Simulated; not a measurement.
**SnSe: response properties**

Method: DFT PBE, scalar-relativistic, plane waves, PAW.

**1. The starting structure**

The structure is cubic, space group Pm-3m (No. 221). Conventional cell: a = 3.182 Å, b = 3.182 Å, c = 3.182 Å, α = 90.00°, β = 90.00°, γ = 90.00°. Sn (site symmetry m-3m) has 8 Se at 2.76 Å as nearest neighbours. Se (site symmetry m-3m) has 8 Sn at 2.76 Å as nearest neighbours.

Structure file:

```
Sn Se
1.0
     3.18210    0.00000    0.00000
     0.00000    3.18210    0.00000
     0.00000    0.00000    3.18210
Sn Se
1 1
Direct
  0.50000 0.50000 0.50000
  0.00000 0.00000 0.00000
```

(A quick probe on a coarse mesh, which set the mesh and smearing, is not shown.)

**3. Coarse relaxation**

input.yaml reads:

```yaml
crystal:
  lattice:
    - [3.1821, 0.0, 0.0]
    - [0.0, 3.1821, 0.0]
    - [0.0, 0.0, 3.1821]
  atoms:
    - { symbol: Sn, position: [0.5, 0.5, 0.5] }
    - { symbol: Se, position: [0.0, 0.0, 0.0] }
basis:
  ecutwfc: 240.0
kpoints:
  mp_grid: { grid: [6, 6, 6] }
hamiltonian:
  xc: pbe
scf:
  occupations: { method: gaussian, width: 0.1 }
output:
  forces: true
  stress: true
  eigenvalues: true
relax:
  adjacent_minimum: "off"
  f_tol: 0.05
  max_steps: 80
  cell: { stress_tol: 0.5 }
```

On the command line:

```console
$ dft run input.yaml --threads 1 --pin off --max-ram 2560MiB --backend cpu --events-out ev --progress --plain --runs-dir out
```

What time and memory should one allow on 1 thread of Intel Xeon at 2.50GHz (Skylake/Cascade Lake), shared host?

About 37 s, with a peak of 0.32 GiB.
